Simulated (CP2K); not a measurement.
# CHFGaN (SMILES N#[C][GaH][F]): PBE0/TZV2P-MOLOPT-PBE0-GTH (core potential)

Aim: the energy change on altering one bond length of CHFGaN at PBE0/TZV2P-MOLOPT-PBE0-GTH (core potential), from 2 runs. 

Program for the calculation: CP2K 2026.2.

**1. The structure to begin with**

The species is CHFGaN (5 atoms), meant as a singlet with charge 0. As SMILES, `N#[C][GaH][F]`. The coordinates come from a PBE0-D4/def2-TZVP relaxation.

Bond lengths: N1–C2 1.152 Å, C2–Ga3 1.931 Å, Ga3–F4 1.741 Å, Ga3–H5 1.539 Å. Angles: N1–C2–Ga3 177.5°, C2–Ga3–F4 112.3°, C2–Ga3–H5 127.5°, F4–Ga3–H5 120.2°.

**2. A single-point energy at PBE0/TZV2P-MOLOPT-PBE0-GTH (core potential)**

Contents of molecule.xyz:

```xyz
5

N      1.214000    -1.657200     1.266000
C      0.641000    -0.864700     0.656300
Ga    -0.259700     0.519000    -0.345500
F     -1.724700    -0.053500    -1.092600
H      0.179200     1.982700    -0.525600
```

Contents of mol.inp:

```
&GLOBAL
    PROJECT_NAME mol
    RUN_TYPE ENERGY
    PRINT_LEVEL MEDIUM
&END GLOBAL
&FORCE_EVAL
    METHOD QS
    &DFT
        BASIS_SET_FILE_NAME BASIS_MOLOPT_UZH
        BASIS_SET_FILE_NAME BASIS_ADMM_UZH
        POTENTIAL_FILE_NAME POTENTIAL_UZH
        CHARGE 0
        MULTIPLICITY 1
        # Quickstep
        &QS
            METHOD GPW
            EPS_DEFAULT 1.0E-10
        &END QS
        &MGRID
            CUTOFF 400
            REL_CUTOFF 50
            NGRIDS 4
        &END MGRID
        # cluster boundary conditions
        &POISSON
            PERIODIC NONE
            POISSON_SOLVER MULTIPOLE
        &END POISSON
        &SCF
            SCF_GUESS ATOMIC
            EPS_SCF 1.0E-06
            MAX_SCF 30
            &OT ON
                MINIMIZER DIIS
                PRECONDITIONER FULL_SINGLE_INVERSE
            &END OT
            &OUTER_SCF
                EPS_SCF 1.0E-06
                MAX_SCF 5
            &END OUTER_SCF
        &END SCF
        &XC
            &XC_FUNCTIONAL
                &PBE
                    SCALE_X 0.75
                    SCALE_C 1.0
                &END PBE
            &END XC_FUNCTIONAL
            # exact exchange
            &HF
                FRACTION 0.25
                &SCREENING
                    EPS_SCHWARZ 1.0E-09
                    SCREEN_ON_INITIAL_P F
                &END SCREENING
                &INTERACTION_POTENTIAL
                    POTENTIAL_TYPE COULOMB
                &END INTERACTION_POTENTIAL
                &MEMORY
                    MAX_MEMORY 1050
                &END MEMORY
            &END HF
        &END XC
        &AUXILIARY_DENSITY_MATRIX_METHOD
            ADMM_TYPE ADMMS
            EXCH_CORRECTION_FUNC PBEX
        &END AUXILIARY_DENSITY_MATRIX_METHOD
        &PRINT
            &MOMENTS
                PERIODIC F
                REFERENCE COM
                MAX_MOMENT 1
            &END MOMENTS
            &MO_CUBES
                NLUMO 1
                NHOMO -1
                WRITE_CUBE F
            &END MO_CUBES
            &HIRSHFELD OFF
            &END HIRSHFELD
        &END PRINT
    &END DFT
    # structure
    &SUBSYS
        &CELL
            ABC [angstrom] 9.9 10.6 9.4
            PERIODIC NONE
        &END CELL
        &TOPOLOGY
            COORD_FILE_NAME molecule.xyz
            COORD_FILE_FORMAT XYZ
            &CENTER_COORDINATES
            &END CENTER_COORDINATES
        &END TOPOLOGY
        &KIND N
            BASIS_SET ORB TZV2P-MOLOPT-PBE0-GTH-q5
            BASIS_SET AUX_FIT admm-tzp-q5
            POTENTIAL GTH-PBE0-q5
        &END KIND
        &KIND C
            BASIS_SET ORB TZV2P-MOLOPT-PBE0-GTH-q4
            BASIS_SET AUX_FIT admm-tzp-q4
            POTENTIAL GTH-PBE0-q4
        &END KIND
        &KIND Ga
            BASIS_SET ORB TZV2P-MOLOPT-PBE0-GTH-q13
            BASIS_SET AUX_FIT admm-tzp-q13
            POTENTIAL GTH-PBE0-q13
        &END KIND
        &KIND F
            BASIS_SET ORB TZV2P-MOLOPT-PBE0-GTH-q7
            BASIS_SET AUX_FIT admm-tzp-q7
            POTENTIAL GTH-PBE0-q7
        &END KIND
        &KIND H
            BASIS_SET ORB TZV2P-MOLOPT-PBE0-GTH-q1
            BASIS_SET AUX_FIT admm-tzp-q1
            POTENTIAL GTH-PBE0-q1
        &END KIND
    &END SUBSYS
&END FORCE_EVAL
```

On the command line:

```sh
$ OMP_NUM_THREADS=1 cp2k.psmp -i mol.inp > mol.out 2>&1
```

The program printed, cut to the lines that bear on the results:

```text
CP2K| version string:                                       CP2K version 2026.2
[...]
 GLOBAL| Method name                                                        CP2K
[...]
 GLOBAL| Run type                                                         ENERGY
[...]
 DFT| Spin restricted Kohn-Sham (RKS) calculation                            RKS
 DFT| Multiplicity                                                             1
[...]
 DFT| Charge                                                                   0
[...]
 FUNCTIONAL| PBE:
 QS| Method:                                                                 GPW
[...]
 QS| Density cutoff [a.u.]:                                                200.0
[...]
 QS| Relative density cutoff [a.u.]:                                        25.0
[...]
                             - Atoms:                                          5
[...]
                             - Spherical basis functions:                    142
[...]
 Number of electrons:                                                         30
[...]
     1 OT DIIS     0.80E-01    4.4     0.14454808      -113.0831876042 -1.13E+02
[...]
     4 OT DIIS     0.80E-01    1.9     0.00000060      -115.7063542229 -6.41E-10
  *** SCF run converged in     4 steps ***
[...]
  Overlap energy of the core charge distribution:               0.00000837841943
  Self energy of the core charge distribution:               -202.66756546655097
  Core Hamiltonian energy:                                     58.28613826813514
  Hartree energy:                                              47.57633338569588
  Exchange-correlation energy:                                -14.84879480626944
  Hartree-Fock Exchange energy:                                -4.05247398231191
  Total energy:                                              -115.70635422288186
[...]
                     Mulliken Population Analysis
 #  Atom  Element  Kind  Atomic population                           Net charge
       1     N        1          5.150032                             -0.150032
       2     C        2          4.109303                             -0.109303
       3     Ga       3         12.258042                              0.741958
       4     F        4          7.478096                             -0.478096
       5     H        5          1.004528                             -0.004528
 # Total charge                             30.000000                 -0.000000
[...]
  Dipole moment [Debye]
    X=  0.1990640E+00 Y=  0.3285592E+01 Z= -0.9118457E+00  Total=      3.4155829
[...]
 HOMO - LUMO gap [eV] :    7.553110
 ENERGY| Total FORCE_EVAL ( QS ) energy [hartree]           -115.706354222881856
[...]
```

It took 70 s on 1 thread of Arm Neoverse V2, shared host; peak memory 0.93 GiB.

**3. The distorted shape**

Contents of qs.inp:

```
&GLOBAL
  PROJECT qs
  RUN_TYPE ENERGY
  PRINT_LEVEL MEDIUM
&END GLOBAL
&FORCE_EVAL
  METHOD QS
  &DFT
    BASIS_SET_FILE_NAME BASIS_MOLOPT_UZH
    BASIS_SET_FILE_NAME BASIS_ADMM_UZH
    POTENTIAL_FILE_NAME POTENTIAL_UZH
    CHARGE 0
    MULTIPLICITY 1
    # Quickstep
    &QS
      METHOD GPW
      EPS_DEFAULT 1.0E-10
    &END QS
    &MGRID
      CUTOFF 400
      REL_CUTOFF 50
      NGRIDS 4
    &END MGRID
    &POISSON
      PERIODIC NONE
      POISSON_SOLVER MULTIPOLE
    &END POISSON
    &SCF
      SCF_GUESS ATOMIC
      EPS_SCF 1.0E-06
      MAX_SCF 150
      ADDED_MOS 10
      &DIAGONALIZATION
        ALGORITHM STANDARD
      &END DIAGONALIZATION
      &MIXING
        METHOD DIRECT_P_MIXING
        ALPHA 0.4
      &END MIXING
    &END SCF
    &XC
      &XC_FUNCTIONAL
        &PBE
          SCALE_X 0.75
          SCALE_C 1.0
        &END PBE
      &END XC_FUNCTIONAL
      &HF
        FRACTION 0.25
        &SCREENING
          EPS_SCHWARZ 1.0E-09
          SCREEN_ON_INITIAL_P F
        &END SCREENING
        &INTERACTION_POTENTIAL
          POTENTIAL_TYPE COULOMB
        &END INTERACTION_POTENTIAL
        &MEMORY
          MAX_MEMORY 1050
        &END MEMORY
      &END HF
    &END XC
    &AUXILIARY_DENSITY_MATRIX_METHOD
      ADMM_TYPE ADMMS
      EXCH_CORRECTION_FUNC PBEX
    &END AUXILIARY_DENSITY_MATRIX_METHOD
    &PRINT
      &MOMENTS
        PERIODIC F
        REFERENCE COM
        MAX_MOMENT 1
      &END MOMENTS
      &MO ON
        ENERGIES T
        OCCUPATION_NUMBERS T
        NDIGITS 6
        &EACH
          QS_SCF 0
        &END EACH
        ADD_LAST NUMERIC
      &END MO
      &HIRSHFELD OFF
      &END HIRSHFELD
    &END PRINT
  &END DFT
  # structure
  &SUBSYS
    &CELL
      ABC [angstrom] 9.9 10.9 9.4
      PERIODIC NONE
    &END CELL
    &COORD
      SCALED T
      N    0.64841919   0.32295917   0.62545745
      C    0.59054040   0.39566560   0.56059574
      Ga   0.49956061   0.52261055   0.45402128
      F    0.35158081   0.47008761   0.37454255
      H    0.55054495   0.67704083   0.43198734
    &END COORD
    &KIND N
      BASIS_SET ORB TZV2P-MOLOPT-PBE0-GTH-q5
      BASIS_SET AUX_FIT admm-tzp-q5
      POTENTIAL GTH-PBE0-q5
    &END KIND
    &KIND C
      BASIS_SET ORB TZV2P-MOLOPT-PBE0-GTH-q4
      BASIS_SET AUX_FIT admm-tzp-q4
      POTENTIAL GTH-PBE0-q4
    &END KIND
    &KIND Ga
      BASIS_SET ORB TZV2P-MOLOPT-PBE0-GTH-q13
      BASIS_SET AUX_FIT admm-tzp-q13
      POTENTIAL GTH-PBE0-q13
    &END KIND
    &KIND F
      BASIS_SET ORB TZV2P-MOLOPT-PBE0-GTH-q7
      BASIS_SET AUX_FIT admm-tzp-q7
      POTENTIAL GTH-PBE0-q7
    &END KIND
    &KIND H
      BASIS_SET ORB TZV2P-MOLOPT-PBE0-GTH-q1
      BASIS_SET AUX_FIT admm-tzp-q1
      POTENTIAL GTH-PBE0-q1
    &END KIND
  &END SUBSYS
&END FORCE_EVAL
```

On the command line:

```sh
$ OMP_NUM_THREADS=1 cp2k.psmp -i qs.inp > qs.out 2>&1
```

The program printed, cut to the lines that bear on the results:

```text
CP2K| version string:                                       CP2K version 2026.2
[...]
 GLOBAL| Method name                                                        CP2K
[...]
 GLOBAL| Run type                                                         ENERGY
[...]
 DFT| Spin restricted Kohn-Sham (RKS) calculation                            RKS
 DFT| Multiplicity                                                             1
[...]
 DFT| Charge                                                                   0
[...]
 FUNCTIONAL| PBE:
 QS| Method:                                                                 GPW
[...]
 QS| Density cutoff [a.u.]:                                                200.0
[...]
 QS| Relative density cutoff [a.u.]:                                        25.0
[...]
                             - Atoms:                                          5
[...]
                             - Spherical basis functions:                    142
[...]
 Number of electrons:                                                         30
[...]
     1 P_Mix/Diag. 0.40E+00    4.5     2.54238964      -113.0271702617 -1.13E+02
[...]
    17 DIIS/Diag.  0.41E-06    2.1     0.00000090      -115.6930830968 -1.62E-12
  *** SCF run converged in    17 steps ***
[...]
  Overlap energy of the core charge distribution:               0.00000821458123
  Self energy of the core charge distribution:               -202.66756546655097
  Core Hamiltonian energy:                                     58.20123714884323
  Hartree energy:                                              47.63363333816228
  Exchange-correlation energy:                                -14.81937110780557
  Hartree-Fock Exchange energy:                                -4.04102522400790
  Total energy:                                              -115.69308309677771
[...]
  Dipole moment [Debye]
    X=  0.1578616E+00 Y=  0.3031298E+01 Z= -0.8594877E+00  Total=      3.1547438
 ENERGY| Total FORCE_EVAL ( QS ) energy [hartree]           -115.693083096777713
[...]
```

It took 39 s on 1 thread of Arm Neoverse V2, shared host; peak memory 0.97 GiB.

**4. What came out**

At PBE0/TZV2P-MOLOPT-PBE0-GTH (core potential):

```
                                                          quantity          value
                                         first shape: total energy  -115.70635 Eh
                                        first shape: dipole moment         3.42 D
                                          first shape: HOMO energy      -10.12 eV
                                          first shape: LUMO energy       -2.56 eV
                                        first shape: HOMO–LUMO gap        7.55 eV
                                     distorted shape: total energy  -115.69308 Eh
                                    distorted shape: dipole moment         3.15 D
                                      distorted shape: HOMO energy       -9.91 eV
                                      distorted shape: LUMO energy       -2.59 eV
                                    distorted shape: HOMO–LUMO gap        7.32 eV
energy change with the Ga3–H5 bond stretched from 1.539 to 1.770 Å       0.361 eV
```

**Reading.** With the Ga3–H5 bond stretched from 1.539 to 1.770 Å the energy rises by 0.36 eV (34.8 kJ/mol).
